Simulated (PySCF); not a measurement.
**C5H5FO: a tour of settings**

Aim: see how C5H5FO (`O=CC#CCCF`) answers to the choice of functional, basis, grid and SCF options, and what happens with inputs that are wrong on purpose.

The runs use PySCF 2.14.0, with density-fitted response routines of our own; the level of theory stands in each step. All values are computed, except where a source is named. Atoms are numbered from 0 throughout.

## 1. Starting geometry

12 atoms, charge 0, multiplicity 1; geometry from: GFN2-xTB.

Bonds of the start (Å): O0–C1 1.20, C1–C2 1.43, C2–C3 1.20, C3–C4 1.45, C4–C5 1.53, C5–F6 1.37, C1–H7 1.11, C4–H8 1.09, C4–H9 1.09, C5–H10 1.09, C5–H11 1.10.

## 2. Chemical shifts: LC-wPBE/STO-3G

Job settings and geometry (Å):

```
{"job": {"kind": "nmr", "xc": "LC-wPBE", "basis": "STO-3G", "pop": false, "scf": {"damp": 0.2}, "grid": 4}, "charge": 0, "multiplicity": 1}
O      3.620287    -1.063590     0.415339
C      2.919797    -0.127917     0.134186
C      1.522856    -0.193950    -0.149400
C      0.346111    -0.281669    -0.392445
C     -1.077743    -0.323299    -0.638738
C     -1.851553     0.353154     0.495713
F     -1.627815     1.705081     0.489565
H      3.315598     0.905849     0.074203
H     -1.294748     0.194790    -1.577116
H     -1.408132    -1.361582    -0.718719
H     -1.533825    -0.018428     1.475095
H     -2.929634     0.210875     0.366291
```

With the program's defaults for keys left out, this is: GIAO LC-wPBE/STO-3G NMR shielding, non-relativistic, gas phase.

Run with:

```bash
> OMP_NUM_THREADS=1 python probes_run.py task.json out
```

One launch serves the whole session: the jobs run in the order shown.

Standard output:

```text
damping 0.20 in the first 6 cycles
final grid: 278680 points
cycle   1  E = -363.1510655436  dE =  1.556e+00  |g| = 8.002e-01  |ddm| = 4.764e+00
cycle   2  E = -363.2974129609  dE = -1.463e-01  |g| = 6.132e-01  |ddm| = 1.660e+00
cycle   3  E = -363.3536996593  dE = -5.629e-02  |g| = 3.775e-01  |ddm| = 1.069e+00
cycle   4  E = -363.3771726166  dE = -2.347e-02  |g| = 2.689e-01  |ddm| = 6.944e-01
cycle   5  E = -363.3874984559  dE = -1.033e-02  |g| = 1.766e-01  |ddm| = 4.671e-01
cycle   6  E = -363.3850672935  dE =  2.431e-03  |g| = 2.064e-01  |ddm| = 3.923e-01
cycle   7  E = -363.3822183027  dE =  2.849e-03  |g| = 2.293e-01  |ddm| = 4.403e-01
cycle   8  E = -363.3959180670  dE = -1.370e-02  |g| = 1.751e-02  |ddm| = 2.334e-01
cycle   9  E = -363.3960004790  dE = -8.241e-05  |g| = 1.570e-03  |ddm| = 1.859e-02
cycle  10  E = -363.3960017046  dE = -1.226e-06  |g| = 3.234e-04  |ddm| = 3.396e-03
cycle  11  E = -363.3960018104  dE = -1.058e-07  |g| = 8.971e-05  |ddm| = 1.174e-03
cycle  12  E = -363.3960018208  dE = -1.041e-08  |g| = 2.753e-05  |ddm| = 3.669e-04
cycle  13  E = -363.3960018216  dE = -7.801e-10  |g| = 8.931e-06  |ddm| = 8.639e-05
converged SCF energy = -363.3960018216

GIAO shielding tensors (ppm)
atom      isotropic    diamagn.    paramagn.     s11        s22        s33       span
  0 O     -345.303     379.984    -725.287  -1205.295   -323.608    492.993   1698.288
  1 C      114.059     254.492    -140.433     16.745    145.386    180.044    163.299
  2 C      171.970     268.021     -96.051    114.600    120.449    280.861    166.261
  3 C      158.935     266.805    -107.869    117.150    121.642    238.013    120.863
  4 C      216.210     244.914     -28.703    206.654    217.097    224.880     18.226
  5 C      177.998     246.113     -68.115    149.536    167.142    217.316     67.780
  6 F      450.606     453.910      -3.304    402.854    463.804    485.158     82.304
  7 H       23.006      28.751      -5.745     18.810     23.632     26.576      7.766
  8 H       31.060      29.969       1.091     25.932     28.434     38.814     12.882
  9 H       31.258      30.122       1.137     25.762     28.727     39.285     13.523
 10 H       30.403      31.100      -0.697     26.113     28.921     36.174     10.061
 11 H       30.470      28.064       2.406     25.806     28.351     37.254     11.448
```

It took 10 s on 1 thread of Arm Neoverse V2, shared host.

The references, computed at this level on geometries of the same kind, shield at (ppm): 1H TMS 33.08, 13C TMS 239.5, 19F CFCl3 308.7, 17O H2O 344.7. Their shielding less the atom's gives the shift. The references are single molecules in the gas phase, so shifts against H2O, NH3 or PH3 are not on the usual liquid scales. Atoms listed in one row are averaged.

```
   atoms                              environment  σ (ppm)  δ (ppm)
      C1                 aldehyde carbonyl carbon    114.1    125.4
      C3                            alkyne carbon    158.9     80.6
      C2                            alkyne carbon    172.0     67.5
      C5                      sp3 CH2 bonded to F    178.0     61.5
      C4                      propargylic sp3 CH2    216.2     23.3
      H7  hydrogen on an aldehyde carbonyl carbon    23.01    10.08
H10, H11       hydrogen on an sp3 CH2 bonded to F    30.44     2.65
  H8, H9        hydrogen on a propargylic sp3 CH2    31.16     1.92
      O0                          aldehyde oxygen   -345.3    690.0
      F6                fluorine on an sp3 carbon    450.6   -141.9
```

## 3. NMR shieldings: OPBE/6-31G*

Job settings and geometry (Å):

```
{"job": {"kind": "nmr", "xc": "OPBE", "basis": "6-31G*", "pop": true, "scf": {"max_cycle": 62}}, "charge": 0, "multiplicity": 1}
O      2.896230    -0.850872     0.332271
C      2.335838    -0.102334     0.107349
C      1.218285    -0.155160    -0.119520
C      0.276889    -0.225335    -0.313956
C     -0.862194    -0.258639    -0.510990
C     -1.481242     0.282523     0.396570
F     -1.302252     1.364065     0.391652
H      2.652478     0.724679     0.059362
H     -1.035798     0.155832    -1.261693
H     -1.126506    -1.089266    -0.574975
H     -1.227060    -0.014742     1.180076
H     -2.343707     0.168700     0.293033
```

Level: GIAO OPBE/6-31G* NMR shielding, non-relativistic, gas phase.

Standard output:

```text
final grid: 105712 points
cycle   1  E = -366.9369106079  dE =  4.904e+00  |g| = 1.097e+00  |ddm| = 1.396e+01
cycle   2  E = -366.8198531696  dE =  1.171e-01  |g| = 1.359e+00  |ddm| = 3.909e+01
cycle   3  E = -367.1896860140  dE = -3.698e-01  |g| = 3.253e-01  |ddm| = 4.236e+01
cycle   4  E = -367.2107035651  dE = -2.102e-02  |g| = 7.398e-02  |ddm| = 2.629e+00
cycle   5  E = -367.2115840040  dE = -8.804e-04  |g| = 3.713e-02  |ddm| = 3.209e-01
cycle   6  E = -367.2118608030  dE = -2.768e-04  |g| = 1.322e-02  |ddm| = 2.067e-01
cycle   7  E = -367.2119011632  dE = -4.036e-05  |g| = 2.168e-03  |ddm| = 9.747e-02
cycle   8  E = -367.2119019675  dE = -8.043e-07  |g| = 5.249e-04  |ddm| = 9.292e-03
cycle   9  E = -367.2119020099  dE = -4.240e-08  |g| = 9.858e-05  |ddm| = 1.466e-03
cycle  10  E = -367.2119020116  dE = -1.695e-09  |g| = 2.548e-05  |ddm| = 7.660e-04
cycle  11  E = -367.2119020117  dE = -1.236e-10  |g| = 4.502e-06  |ddm| = 7.856e-05
converged SCF energy = -367.2119020117

GIAO shielding tensors (ppm)
atom      isotropic    diamagn.    paramagn.     s11        s22        s33       span
  0 O     -135.449     392.857    -528.305   -695.858   -160.315    449.827   1145.685
  1 C       63.001     283.987    -220.986     -5.125     41.071    153.057    158.181
  2 C      143.641     248.467    -104.826     64.976     87.583    278.364    213.387
  3 C      122.586     231.571    -108.985     39.668     81.675    246.414    206.747
  4 C      218.718     288.571     -69.853    210.573    219.308    226.274     15.700
  5 C      165.755     240.452     -74.697    140.832    149.260    207.173     66.341
  6 F      468.564     471.939      -3.376    370.768    500.515    534.408    163.640
  7 H       25.166      41.176     -16.010     19.570     21.285     34.643     15.072
  8 H       38.352      41.229      -2.877     32.988     36.573     45.495     12.507
  9 H       38.686      40.640      -1.954     31.505     37.563     46.990     15.485
 10 H       34.221      36.446      -2.226     28.324     33.304     41.035     12.711
 11 H       33.977      35.998      -2.021     26.599     35.091     40.240     13.642
```

It took 12 s on 1 thread of Arm Neoverse V2, shared host.

The run ended normally, but its values are not to be used for the molecule: all coordinates were scaled by 0.8. Its HOMO lies at -4.34 eV, against -7.75 eV in step 2 (LC-wPBE/STO-3G), a different level, so the two don't compare directly.

## 4. Excited states and response: HSE06/def2-SVPD

Job settings and geometry (Å):

```
{"job": {"kind": "uv", "xc": "HSE06", "basis": "def2-SVPD", "nstates": 3, "ntriplets": 2, "tda": false, "scf": {"level_shift": 2.0, "max_cycle": 98}, "max_iter": 2}, "charge": 0, "multiplicity": 1}
O      3.620287    -1.063590     0.415339
C      2.919797    -0.127917     0.134186
C      1.522856    -0.193950    -0.149400
C      0.346111    -0.281669    -0.392445
C     -1.077743    -0.323299    -0.638738
C     -1.851553     0.353154     0.495713
F     -1.627815     1.705081     0.489565
H      3.315598     0.905849     0.074203
H     -1.294748     0.194790    -1.577116
H     -1.408132    -1.361582    -0.718719
H     -1.533825    -0.018428     1.475095
H     -2.929634     0.210875     0.366291
```

With the program's defaults for keys left out, this is: TDDFT HSE06/def2-SVPD, vertical, gas phase, core orbitals frozen in the response.

Standard output:

```text
final grid: 105712 points
cycle   1  E = -367.3105922391  dE =  1.446e+00  |g| = 1.485e+00  |ddm| = 5.539e+00
cycle   2  E = -367.7646826085  dE = -4.541e-01  |g| = 5.258e-01  |ddm| = 2.431e+00
cycle   3  E = -367.8309935040  dE = -6.631e-02  |g| = 3.275e-01  |ddm| = 9.037e-01
cycle   4  E = -367.8566299811  dE = -2.564e-02  |g| = 2.337e-01  |ddm| = 7.491e-01
cycle   5  E = -367.8698792841  dE = -1.325e-02  |g| = 1.735e-01  |ddm| = 4.581e-01
cycle   6  E = -367.8770006396  dE = -7.121e-03  |g| = 1.344e-01  |ddm| = 3.202e-01
cycle   7  E = -367.8812345367  dE = -4.234e-03  |g| = 1.051e-01  |ddm| = 2.292e-01
cycle   8  E = -367.8836345950  dE = -2.400e-03  |g| = 8.785e-02  |ddm| = 1.630e-01
cycle   9  E = -367.8852021770  dE = -1.568e-03  |g| = 7.455e-02  |ddm| = 1.129e-01
cycle  10  E = -367.8862985094  dE = -1.096e-03  |g| = 6.279e-02  |ddm| = 8.319e-02
[... 64 cycles left out ...]
cycle  75  E = -367.8890859826  dE = -6.060e-10  |g| = 7.099e-05  |ddm| = 1.732e-05
cycle  76  E = -367.8890859831  dE = -4.974e-10  |g| = 6.427e-05  |ddm| = 1.560e-05
cycle  77  E = -367.8890859835  dE = -4.056e-10  |g| = 5.819e-05  |ddm| = 1.412e-05
cycle  78  E = -367.8890859838  dE = -3.363e-10  |g| = 5.262e-05  |ddm| = 1.285e-05
cycle  79  E = -367.8890859841  dE = -2.714e-10  |g| = 4.754e-05  |ddm| = 1.147e-05
cycle  80  E = -367.8890859843  dE = -2.248e-10  |g| = 4.294e-05  |ddm| = 1.041e-05
cycle  81  E = -367.8890859845  dE = -1.834e-10  |g| = 3.878e-05  |ddm| = 9.415e-06
cycle  82  E = -367.8890859847  dE = -1.494e-10  |g| = 3.500e-05  |ddm| = 8.591e-06
cycle  83  E = -367.8890859848  dE = -1.224e-10  |g| = 3.169e-05  |ddm| = 7.613e-06
cycle  84  E = -367.8890859849  dE = -9.891e-11  |g| = 2.863e-05  |ddm| = 6.991e-06
level shift removed, Fock matrix diagonalised once more
converged SCF energy = -367.8890859849

Static polarisability (au): isotropic 66.056, principal 46.784 53.116 98.267

Singlet excitations
state   eV       nm        f      main configurations
  1   3.7892    327.2   0.00057   H->L 0.98
  2   4.6266    268.0   0.00010   H-1->L 0.99
  3   5.6643    218.9   0.20681   H-2->L 0.82

Triplet excitations (Tamm-Dancoff, eV): 3.1651 3.9168
```

Wall time 2.1 min (1 thread of Arm Neoverse V2, shared host); peak memory 0.8 GiB.

**What went wrong.** The SCF converged, but the response equations did not within 2 iterations. Cure: allow more iterations. Numbers from the part that failed are no properties of the molecule.

## 5. Ultraviolet spectrum: WP04/pcSseg-1

Settings changed since step 4:

```diff
@@ -1,2 +1,2 @@
-{"job": {"kind": "uv", "xc": "HSE06", "basis": "def2-SVPD", "nstates": 3, "ntriplets": 2, "tda": false, "scf": {"level_shift": 2.0, "max_cycle": 98}, "max_iter": 2}, "charge": 0, "multiplicity": 1}
+{"job": {"kind": "uv", "xc": "WP04", "basis": "pcSseg-1", "nstates": 3, "ntriplets": 0, "tda": false, "scf": {"aux": "def2-universal-jkfit"}}, "charge": 0, "multiplicity": 1}
 O      3.620287    -1.063590     0.415339
```

Method: TDDFT WP04/pcSseg-1, vertical, gas phase, core orbitals frozen in the response.

Standard output:

```text
final grid: 105712 points
cycle   1  E = -376.0894000431  dE =  1.043e+00  |g| = 1.266e+00  |ddm| = 3.525e+00
cycle   2  E = -374.8371742662  dE =  1.252e+00  |g| = 2.692e+00  |ddm| = 5.184e+00
cycle   3  E = -376.3080985538  dE = -1.471e+00  |g| = 5.049e-01  |ddm| = 4.704e+00
cycle   4  E = -376.3588231628  dE = -5.072e-02  |g| = 2.281e-01  |ddm| = 6.913e-01
cycle   5  E = -376.3652140140  dE = -6.391e-03  |g| = 1.296e-01  |ddm| = 2.137e-01
cycle   6  E = -376.3687751060  dE = -3.561e-03  |g| = 4.482e-02  |ddm| = 1.192e-01
cycle   7  E = -376.3692352667  dE = -4.602e-04  |g| = 1.144e-02  |ddm| = 3.178e-02
cycle   8  E = -376.3692605561  dE = -2.529e-05  |g| = 2.548e-03  |ddm| = 1.125e-02
cycle   9  E = -376.3692620362  dE = -1.480e-06  |g| = 6.648e-04  |ddm| = 3.072e-03
cycle  10  E = -376.3692621231  dE = -8.689e-08  |g| = 1.900e-04  |ddm| = 6.982e-04
cycle  11  E = -376.3692621307  dE = -7.594e-09  |g| = 5.533e-05  |ddm| = 2.159e-04
cycle  12  E = -376.3692621314  dE = -7.337e-10  |g| = 5.159e-06  |ddm| = 7.208e-05
converged SCF energy = -376.3692621314

Static polarisability (au): isotropic 54.770, principal 34.817 41.172 88.322

Singlet excitations
state   eV       nm        f      main configurations
  1   3.9154    316.7   0.00012   H->L 0.99
  2   4.5306    273.7   0.00029   H-1->L 0.99
  3   5.5242    224.4   0.19060   H-2->L 0.83, H-1->L+1 0.12
```

Run time: 12 s. Hardware: 1 thread of Arm Neoverse V2, shared host.

Frontier orbitals and where they lie:

```
orbital      eV                       atoms
 HOMO−3  -11.35  F6 54 %, C5 19 %, H10 13 %
 HOMO−2   -9.63   C2 40 %, C3 33 %, O0 15 %
 HOMO−1   -9.53            C2 43 %, C3 41 %
   HOMO   -9.04     O0 76 %, H7 9 %, C1 7 %
   LUMO   -4.11   C1 36 %, O0 27 %, C3 24 %
 LUMO+1   -1.52    C2 36 %, C3 35 %, H9 8 %
 LUMO+2   -0.43  H11 19 %, H8 17 %, H9 16 %
```

With each of the 3 states as a Gaussian band of 0.4 eV half-width at 1/e, the curve within the window shown has maxima at 225 nm (ε 7,700) L/(mol cm). Beyond the last state computed it falls off for lack of states. The curve at chosen wavelengths:

nm, ε (L/mol/cm) and a bar:
```
      213       4397 #################
      219       6824 ###########################
      226       7658 ##############################
      232       6342 #########################
      239       3845 ###############
      245       2046 ########
      252        807 ###
      258        320 #
      265        101 
      271         40 
      277         20 
      284         13 
      290         10 
      297          9 
      303          8 
      310          7 
      316          6 
      322          5 
      329          5 
      335          4 
      342          3 
      348          2 
      355          2 
      361          1 
      368          1 
      374          1
```

Ground-state properties from the same run:

```
           property  computed
  dipole moment (D)      3.74
polarisability (Å³)      8.12
 HOMO–LUMO gap (eV)      4.93
      −ε(HOMO) (eV)      9.04
```

## 6. Shielding tensors: HF/6-31G* in water

Settings changed since step 5:

```diff
@@ -1,2 +1,2 @@
-{"job": {"kind": "uv", "xc": "WP04", "basis": "pcSseg-1", "nstates": 3, "ntriplets": 0, "tda": false, "scf": {"aux": "def2-universal-jkfit"}}, "charge": 0, "multiplicity": 1}
+{"job": {"kind": "nmr", "xc": "HF", "basis": "6-31G*", "solvent": "water", "pop": false}, "charge": 0, "multiplicity": 1}
 O      3.620287    -1.063590     0.415339
```

With the program's defaults for keys left out, this is: GIAO HF/6-31G* NMR shielding, non-relativistic, IEF-PCM water.

Standard output:

```text
final grid: 105712 points
cycle   1  E = -366.2866842618  dE =  1.559e+00  |g| = 8.750e-01  |ddm| = 3.301e+00
cycle   2  E = -366.4159780914  dE = -1.293e-01  |g| = 5.747e-01  |ddm| = 1.536e+00
cycle   3  E = -366.4751552920  dE = -5.918e-02  |g| = 7.692e-02  |ddm| = 5.809e-01
cycle   4  E = -366.4776158234  dE = -2.461e-03  |g| = 3.293e-02  |ddm| = 1.786e-01
cycle   5  E = -366.4779721828  dE = -3.564e-04  |g| = 1.075e-02  |ddm| = 5.384e-02
cycle   6  E = -366.4780434129  dE = -7.123e-05  |g| = 5.538e-03  |ddm| = 2.975e-02
cycle   7  E = -366.4780665655  dE = -2.315e-05  |g| = 2.258e-03  |ddm| = 1.930e-02
cycle   8  E = -366.4780704714  dE = -3.906e-06  |g| = 8.810e-04  |ddm| = 7.937e-03
cycle   9  E = -366.4780712932  dE = -8.218e-07  |g| = 4.061e-04  |ddm| = 2.437e-03
cycle  10  E = -366.4780715261  dE = -2.329e-07  |g| = 1.779e-04  |ddm| = 1.233e-03
cycle  11  E = -366.4780715777  dE = -5.159e-08  |g| = 7.491e-05  |ddm| = 5.337e-04
cycle  12  E = -366.4780715881  dE = -1.040e-08  |g| = 2.883e-05  |ddm| = 2.791e-04
cycle  13  E = -366.4780715890  dE = -8.611e-10  |g| = 9.475e-06  |ddm| = 1.178e-04
converged SCF energy = -366.4780715890

GIAO shielding tensors (ppm)
atom      isotropic    diamagn.    paramagn.     s11        s22        s33       span
  0 O     -247.366     394.139    -641.504   -773.072   -396.649    427.623   1200.695
  1 C       25.061     243.861    -218.800    -68.735      8.804    135.116    203.851
  2 C      132.856     275.465    -142.609     47.968     56.951    293.649    245.680
  3 C      100.513     271.083    -170.570     29.371     54.543    217.623    188.252
  4 C      182.284     242.608     -60.325    172.124    182.186    192.542     20.418
  5 C      127.092     236.574    -109.481     97.809    111.892    171.576     73.768
  6 F      456.129     474.642     -18.513    418.314    453.071    497.002     78.689
  7 H       23.480      25.718      -2.238     20.998     22.993     26.450      5.453
  8 H       29.802      28.097       1.706     25.763     28.438     35.205      9.442
  9 H       30.384      28.505       1.879     25.267     29.183     36.701     11.435
 10 H       27.922      27.703       0.220     24.029     28.036     31.702      7.672
 11 H       27.824      27.094       0.730     23.178     28.069     32.226      9.048
```

Run time: 3.8 s. Hardware: 1 thread of Arm Neoverse V2, shared host.

In short: σ C1 25.1, C3 100.5, C5 127.1, C2 132.9, H7 23.48, H10 27.87 ppm (means over like atoms).

## 7. Run by run: NMR shifts

Isotropic shieldings (ppm) of some atoms, chosen among heavy atoms and hydrogens apart, means over like atoms, with basis size and wall time:

```
               run     C1     C3     C2     C5    H10     H8      O0  functions   time
    LC-wPBE/STO-3G  114.1  158.9  172.0  178.0  30.44  31.16  -345.3         40   10 s
HF/6-31G* in water   25.1  100.5  132.9  127.1  27.87  30.09  -247.4        108  3.8 s
```

## 8. Results

| quantity | value |
| --- | --- |
| 13C shifts against TMS (LC-wPBE/STO-3G) | 125.4, 80.6, 67.5, 61.5, 23.3 ppm |
| 1H shifts against TMS (LC-wPBE/STO-3G) | 10.08, 2.65, 1.92 ppm |
| 17O shifts against H2O (LC-wPBE/STO-3G) | 690.0 ppm |
| 19F shifts against CFCl3 (LC-wPBE/STO-3G) | -141.9 ppm |
| lowest singlet (WP04/pcSseg-1) | 3.92 eV (317 nm), f = 0.000 |
| brightest single state of those computed | state 3, 5.52 eV, f = 0.191 |
| range of the shielding of O0 | -345.3 to -247.4 ppm |
| property runs in this session | 5, of which 1 failed and 2 gave unsound results |

**Reading.** Single values in the summary come from the first run of each kind that ended normally (LC-wPBE/STO-3G; WP04/pcSseg-1), which need not be the best level. A minimal basis gives no usable values, so read them as a test of settings alone. At LC-wPBE/STO-3G: The widest tensor belongs to O0: span 1698 ppm, with a paramagnetic part of -725 ppm. The first singlet state (HOMO→LUMO 0.99) lies at 3.92 eV and is dark; of the 3 states computed, the strongest absorption comes from state 3 at 5.52 eV (the last computed, so partners may be missing). Across the 2 runs the shielding of O0 moves most, between -345.3 (LC-wPBE/STO-3G) and -247.4 ppm (HF/6-31G* in water). A minimal basis is unusable for shieldings, so that end is no result.
